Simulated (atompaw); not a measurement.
**A PAW (atompaw) potential for copper, from input to tests**

Task: generate the file, and judge it by its logarithmic derivatives, its ghosts and its cutoff.

The numbers are computed with atompaw 4.2.0.5 (LDA (PW92), scalar-relativistic, spin-unpolarised reference atom).

## (1) The atom and the settings

The settings as typed:

```json
{
 "element": "copper (Cu, Z = 29)",
 "type": "PAW",
 "frozen core": "[Ne]",
 "valence charge": "19",
 "reference configuration": "3s2 3p6 3d10 4s1 4p0",
 "partial waves": "3s (bound); 4s (bound); 3p (bound); 4p (bound, empty); 3d (bound); 3d channel at -0.05 Ry; 4f channel at 0.35 Ry",
 "local potential": "troulliermartins scheme with l = 4 at 0 Ry, radius 1.50 bohr",
 "core correction": "smooth core density matched at 0.95 bohr",
 "augmentation charge": "gaussian compensation charge, radius 1.20 bohr; PAW radius 1.50 bohr; waves and projectors: bloechl"
}
```

The nodes and maxima of the atom's own shells, from an earlier all-electron run, set the scale for the radii.

All-electron outer shells of the reference configuration (LDA (PW92), scalar-relativistic, ld1.x):

```csv
shell,level (eV),outermost node (bohr),outermost maximum (bohr)
2s,-1060.39,0.07,0.20
2p,-916.43,–,0.16
3s,-114.15,0.29,0.61
3p,-72.03,0.26,0.62
3d,-5.32,–,0.60
4s,-4.86,0.89,2.24
4p,-0.78,0.98,3.52
```

## (2) The generation run

The input, Cu.input:

```
Cu 29
LDA-PW scalarrelativistic loggrid 1500 logderivrange -10 5 376
4 4 3 0 0 0
4 0 1
4 1 0
0 0 0
c
c
v
v
c
v
v
v
3
1.50 1.20 1.50 0.95
n
n
y
-0.05
n
y
0.35
n
bloechl gaussian
4 0 troulliermartins
PWSCFOUT
UPFDX 0.0125d0 UPFXMIN -7.d0 UPFZMESH 29.d0
END
```

Command:

```bash
$ atompaw < Cu.input > Cu.log
```

Output in the file Cu (summary file):

```text
 Completed calculations for Cu (AE)

 Exchange-correlation type: LDA, Perdew-Wang correlation

 Radial integration grid is logarithmic 
 r0 =   2.8831811E-04 h =   8.3612251E-03   n =      1500 rmax =   8.0000000E+01

 Scalar relativistic calculation

 AEatom converged in  37 iterations
   nz     =  29.00
   delta  =       5.538556858399E-17

 All Electron Orbital energies:         
  n  l      occupancy      energy
  1  0      2.0000000E+00 -6.4923992E+02
  2  0      2.0000000E+00 -7.7937446E+01
  3  0      2.0000000E+00 -8.3899106E+00
  4  0      1.0000000E+00 -3.5708831E-01
  2  1      6.0000000E+00 -6.7356052E+01
  3  1      6.0000000E+00 -5.2942764E+00
  4  1      0.0000000E+00 -5.7479403E-02
  3  2      1.0000000E+01 -3.9134668E-01

 Total energy
   Total                    :    -3304.52699364493401

 ---
 Completed calculations for Cu (SC)

 Exchange-correlation type: LDA, Perdew-Wang correlation

 Radial integration grid is logarithmic 
 r0 =   2.8831811E-04 h =   8.3612251E-03   n =      1500 rmax =   8.0000000E+01

 Scalar relativistic calculation

 SCatom converged in   3 iterations
   nz     =  29.00
   delta  =       5.403582546101E-17

 Valence Electron Orbital energies:         
  n  l      occupancy      energy
   3  0      2.0000000E+00 -8.3899106E+00
   4  0      1.0000000E+00 -3.5708831E-01
   3  1      6.0000000E+00 -5.2942764E+00
   4  1      0.0000000E+00 -5.7479402E-02
   3  2      1.0000000E+01 -3.9134668E-01

 Total energy
   Total                    :    -3304.52699365398803
   Valence                  :     -481.38447543446739

 PAW parameters: 
       lmax =            3
         rc =    1.5072051654340812     
        irc =         1025
   rc_shape =    1.2025634968637653     
    rc_vloc =    1.5072051654340812     
    rc_core =   0.95149388145802449     
   Vloc: Norm-conserving Troullier-Martins with l= 4;e=   0.0000E+00
   Projector type: Bloechl + Gram-Schmidt ortho.
   Gaussian compensation charge shape with gausstol =   1.0000E-04

 Number of basis functions     7
 No.   n  nodes  l      Energy         Cp coeff         Occ
  1    3    2    0   -0.8389911E+01  0.2337045E+01  0.2000000E+01
  2    4    3    0   -0.3570883E+00 -0.1583492E+01  0.1000000E+01
  3    3    1    1   -0.5294276E+01  0.1054060E+02  0.6000000E+01
  4    4    2    1   -0.5747940E-01  0.1306429E+02  0.0000000E+00
  5    3    0    2   -0.3913467E+00  0.1671697E+02  0.1000000E+02
  6  999    1    2   -0.5000000E-01  0.7573808E+02  0.0000000E+00
  7  999    0    3    0.3500000E+00  0.1048685E+01  0.0000000E+00

 Eigenvalues of overlap operator (in the basis of projectors):
    1        2.13569474E-02
    2        6.81599554E-01
    3        2.12338509E+00
    4        4.71638187E+00
    5        7.52584455E+00
    6        2.05968077E+01
    7        5.50862036E+01

 Orbital leakage outside PAW augmentation regions
   orb  is_core?  %out_of_sphere
   1 0    T           0.00
   2 0    T           0.00
   3 0    F           1.11
   4 0    F          92.00
   2 1    T           0.00
   3 1    F           2.42
   4 1    F          98.38
   3 2    F          18.37

 Summary of PAW energies
   Total valence energy     :   -481.38444714612586
   Smooth energy            :    236.08037766053047
   One center               :   -717.46482480665634
   Smooth kinetic           :    100.18028838633739
   Vloc energy              :     38.73999682154194
   Smooth exch-corr         :    -21.59075832495175
   One-center xc            :   -108.21263062129363
```

It took 14 s on 1 thread of Intel Xeon Platinum 8175M at 2.50GHz, shared host.

Partial waves on a coarse radial grid (AE all-electron, PS pseudo):

| r (bohr) | 3d AE | 3d PS |
| --- | --- | --- |
| 0.058 | 0.0288 | 0.0011 |
| 0.115 | 0.1393 | 0.0082 |
| 0.173 | 0.3040 | 0.0270 |
| 0.231 | 0.4787 | 0.0609 |
| 0.288 | 0.6336 | 0.1105 |
| 0.346 | 0.7612 | 0.1766 |
| 0.404 | 0.8554 | 0.2554 |
| 0.462 | 0.9184 | 0.3422 |
| 0.519 | 0.9541 | 0.4298 |
| 0.577 | 0.9692 | 0.5157 |
| 0.635 | 0.9678 | 0.5932 |
| 0.692 | 0.9547 | 0.6573 |
| 0.750 | 0.9330 | 0.7078 |
| 0.808 | 0.9055 | 0.7425 |
| 0.865 | 0.8750 | 0.7617 |
| 0.923 | 0.8420 | 0.7674 |
| 0.981 | 0.8079 | 0.7616 |
| 1.038 | 0.7743 | 0.7470 |
| 1.096 | 0.7404 | 0.7257 |
| 1.154 | 0.7073 | 0.7000 |
| 1.212 | 0.6752 | 0.6720 |
| 1.269 | 0.6448 | 0.6435 |
| 1.327 | 0.6150 | 0.6147 |
| 1.385 | 0.5866 | 0.5866 |
| 1.442 | 0.5600 | 0.5600 |
| 1.500 | 0.5342 | 0.5342 |

## (3) Logarithmic derivatives

Taken from the files of the generation run. The phase is arctan(r·u′/u) with u = r·R, unwrapped, with energies in Ry. A pole is an energy at which the radial function vanishes at the test radius. The pseudo phase is shifted by a multiple of π to meet the all-electron one at the reference energy. Levels narrower than the energy grid can be missing from the poles. The last column is the largest difference on the grid between −1 and +1 Ry.

| channel | radius (bohr) | reference (Ry) | poles AE | poles PS | window around the reference with phases within 0.05 rad (Ry) | largest difference near zero (rad) |
| --- | --- | --- | --- | --- | --- | --- |
| s | 1.51 | -0.36 | -8.08 | -8.08 | the whole range | 0.000 |
| p | 1.51 | -0.06 | -4.83 | -4.83 | the whole range | 0.000 |
| d | 1.51 | -0.39 | 0.57 | 0.57 | below 3.1 | 0.000 |
| f | 1.51 | 0.35 | none | none | the whole range | 0.000 |

Phases (rad) along the scan:

| E (Ry) | d AE | d PS | f AE | f PS |
| --- | --- | --- | --- | --- |
| -10.00 | 1.365 | 1.363 | 1.392 | 1.392 |
| -9.52 | 1.360 | 1.357 | 1.389 | 1.389 |
| -9.04 | 1.355 | 1.352 | 1.386 | 1.386 |
| -8.56 | 1.349 | 1.346 | 1.382 | 1.383 |
| -8.08 | 1.343 | 1.340 | 1.379 | 1.379 |
| -7.60 | 1.336 | 1.333 | 1.375 | 1.375 |
| -7.12 | 1.328 | 1.325 | 1.371 | 1.371 |
| -6.64 | 1.319 | 1.316 | 1.367 | 1.367 |
| -6.16 | 1.309 | 1.306 | 1.362 | 1.362 |
| -5.68 | 1.298 | 1.295 | 1.357 | 1.357 |
| -5.20 | 1.285 | 1.282 | 1.352 | 1.352 |
| -4.72 | 1.270 | 1.268 | 1.346 | 1.346 |
| -4.24 | 1.252 | 1.249 | 1.340 | 1.340 |
| -3.76 | 1.229 | 1.227 | 1.333 | 1.333 |
| -3.28 | 1.200 | 1.198 | 1.326 | 1.326 |
| -2.80 | 1.160 | 1.159 | 1.318 | 1.318 |
| -2.32 | 1.102 | 1.100 | 1.310 | 1.310 |
| -1.84 | 1.004 | 1.003 | 1.300 | 1.300 |
| -1.36 | 0.803 | 0.803 | 1.290 | 1.290 |
| -0.88 | 0.238 | 0.238 | 1.278 | 1.278 |
| -0.40 | -0.871 | -0.871 | 1.265 | 1.265 |
| 0.08 | -1.377 | -1.377 | 1.250 | 1.250 |
| 0.56 | -1.567 | -1.567 | 1.233 | 1.233 |
| 1.04 | -1.668 | -1.669 | 1.214 | 1.214 |
| 1.52 | -1.737 | -1.740 | 1.191 | 1.191 |
| 2.00 | -1.793 | -1.800 | 1.164 | 1.164 |
| 2.48 | -1.845 | -1.861 | 1.132 | 1.132 |
| 2.96 | -1.898 | -1.934 | 1.093 | 1.093 |
| 3.44 | -1.957 | -2.042 | 1.043 | 1.044 |
| 3.92 | -2.026 | -2.252 | 0.980 | 0.981 |
| 4.40 | -2.115 | -2.874 | 0.896 | 0.899 |
| 4.88 | -2.234 | -4.081 | 0.781 | 0.787 |

## (4) Plane-wave convergence, by spherical Bessel functions

This step uses the generator's waves and projectors in a separate script. Basis: spherical Bessel functions vanishing at 20 bohr, q² up to the cutoff; potential fixed at the reference.

All-electron valence levels (Ry): 3s -8.3899, 4s -0.3571, 3p -5.2943, 4p -0.0575, 3d -0.3913. The lowest levels of each channel (Ry) by cutoff; the last column sums, over occupied levels, occupation times the distance from the level at 400 Ry. A positive value at high cutoff is not a bound level.

| cutoff (Ry) | s #1 | s #2 | p #1 | p #2 | d #1 | f #1 | Σ f·Δε (mRy) |
| --- | --- | --- | --- | --- | --- | --- | --- |
| 8 | -6.6133 | -0.2253 | -2.1774 | -0.0029 | 0.0653 | 0.1135 | 26952.4 |
| 15 | -7.8341 | -0.3017 | -4.0083 | -0.0252 | 0.0641 | 0.1135 | 13437.7 |
| 21 | -8.2388 | -0.3374 | -4.6227 | -0.0349 | -0.0145 | 0.1135 | 8120.0 |
| 35 | -8.3835 | -0.3556 | -5.1926 | -0.0501 | -0.3098 | 0.1135 | 1440.3 |
| 45 | -8.3891 | -0.3569 | -5.2708 | -0.0548 | -0.3683 | 0.1135 | 372.8 |
| 60 | -8.3893 | -0.3570 | -5.2922 | -0.0570 | -0.3886 | 0.1135 | 41.1 |
| 70 | -8.3896 | -0.3570 | -5.2940 | -0.0573 | -0.3907 | 0.1135 | 8.6 |
| 80 | -8.3898 | -0.3570 | -5.2942 | -0.0574 | -0.3911 | 0.1135 | 2.5 |
| 90 | -8.3899 | -0.3571 | -5.2943 | -0.0574 | -0.3913 | 0.1135 | 0.6 |
| 110 | -8.3899 | -0.3571 | -5.2943 | -0.0574 | -0.3913 | 0.1135 | 0.1 |
| 400 | -8.3899 | -0.3571 | -5.2943 | -0.0574 | -0.3913 | 0.1135 | 0.0 |

The sum stays within 10 mRy from 70 Ry and within 1 mRy from 90 Ry. The sum leaves out empty levels, which can need more. Ghost test: no level below the all-electron spectrum of its channel (s, p, d, f tested).

## (5) Outcome

```
                                                quantity                                      value
               cutoffs for 10 and 1 mRy, occupied levels                            70 Ry and 90 Ry
                                            bound ghosts                                 none found
largest phase difference near zero energy, channels read                                  0.000 rad
         lowest eigenvalue of the overlap (Bessel basis)                                  0.006 (d)
        share of valence orbitals outside the PAW sphere  3s 1 %, 4s 92 %, 3p 2 %, 4p 98 %, 3d 18 %
                                                UPF file                                    written
```

In words: The overlap operator is nearly singular (0.006). It counts as of middling hardness, with 70 Ry needed at the looser tolerance. It is free of bound ghosts as far as tested. Near zero energy the phases of the channels with partial waves agree within 0.001 rad. All of this concerns the isolated atom, not yet a solid.
